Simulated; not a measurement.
Working through a surface slab of ZrCu, space group Pm-3m

With the DFT code, driven from Python.

Interactive session:
```pycon
>>> import dft
>>> from ase import Atoms
>>> from ase.build import surface
>>> from ase.constraints import FixAtoms
>>> import numpy as np
>>> FUNCTIONAL = 'lda'
>>> SIGMA = 0.15
>>> TOLERANCE = 1e-07
>>> atoms = Atoms(
...     ['Zr', 'Cu'],
...     scaled_positions=[
...         (0.5, 0.5, 0.5),
...         (0.0, 0.0, 0.0),
...     ],
...     cell=[
...         (3.25266, 0.0, 0.0),
...         (0.0, 3.25266, 0.0),
...         (0.0, 0.0, 3.25266),
...     ],
...     pbc=True,
... )
>>> slab = surface(atoms, (0, 1, 0), 3, vacuum=8.0)
>>> slab.pbc = (True, True, False)
>>> print(slab.get_chemical_formula(), 'area {:.3f} A^2, cell height {:.2f} A'.format(np.linalg.norm(np.cross(slab.cell[0], slab.cell[1])), slab.cell[2, 2]))
Cu3Zr3 area 10.580 A^2, cell height 24.13 A
>>> slab.set_constraint(FixAtoms(mask=slab.positions[:, 2] < slab.positions[:, 2].mean()))
>>> def settings(structure):
...     return (
...         dft.Crystal.from_ase(structure).calculation()
...         .functional(FUNCTIONAL)
...         .occupations(dft.OccupationsMethod.COLD, width=SIGMA)
...         .scf(tolerance=TOLERANCE)
...     )
...
>>> model = (
...     settings(slab)
...     .kpoints(5, 5, 1)
...     .relax(force_tolerance=0.03, max_steps=30)
... )
>>> res = model.run()
DeckWarning: crystal.periodic: the lattice vector that does not repeat stood 0.000° off the slab's normal, 24.132 Å along it as the deck builds it. The run solves the slab on a vector along the normal, 40.063 Å long, with every atom where it was (on the [...]
DeckWarning: basis.ecutwfc = 420 eV, auto-derived from the records' recommended cutoffs: set by Zr (normal level)
>>> r = res.report
>>> type(res).__name__, type(r).__name__
('RunOutcome', 'dict')
>>> print(f'slab free energy {r["free_energy_ev"]:.4f} eV, Fermi level {r["fermi_energy_ev"]:.3f} eV')
slab free energy -31897.2012 eV, Fermi level -4.336 eV
>>> print('vacuum reading:', {k: round(v, 3) for k, v in r.get('vacuum', {}).items() if isinstance(v, float)})
vacuum reading: {'free_states_from_ev': -0.366, 'bound_up_to_ev': -0.452}
>>> bulk = settings(atoms).kpoints(7, 7, 7).run().report
>>> excess = r['free_energy_ev'] - bulk['free_energy_ev'] * len(slab) / len(atoms)
>>> area = np.linalg.norm(np.cross(slab.cell[0], slab.cell[1]))
>>> print(f'mean surface energy {excess / (2 * area) * 16.02177:.3f} J/m^2 ({1000 * excess / (2 * area):.1f} meV/A^2)')
mean surface energy 2.169 J/m^2 (135.4 meV/A^2)
>>> print('atom   z before  z after (A)')
atom   z before  z after (A)
>>> for atom, site in zip(slab, res.lattice.sites):
...     print(f'{atom.symbol:3s} {atom.z:9.3f} {site.position_ang[2]:9.3f}')
...
Zr      9.626     9.626
Cu      8.000     8.000
Zr     12.879    12.763
Cu     11.253    11.253
Zr     16.132    15.745
Cu     14.505    14.318
```

Caveats:
- Total energies depend on the potentials; only differences at equal settings carry meaning. A total without «per atom» is that of the cell as typed.
- The run is spin-unpolarised.
- For a metal this k-point mesh is coarse: on a finer one energies can move by several to tens of meV an atom and pressures by half a GPa or more, differences at one mesh by less.
- An absolute Fermi energy rests on an arbitrary zero of the periodic potential and has no direct meaning.
- This cell is a computed structure, which may not be the phase found in nature.
- Warnings are shown shortened and without file and line.
- The slab is thin and cut from the structure as given; a cut can leave two unlike or polar faces, and the surface energy is then their mean. Miller indices refer to the vectors of the cell as typed, and the lattice isn't relaxed for this functional, so relaxation and surface energy can hold strain.
- Wall time of the script: 84 s on 1 thread of Arm Neoverse V1, with other jobs on the host, peak memory 0.64 GiB.

(Lines on the test bed's own set-up are left out of the output.)
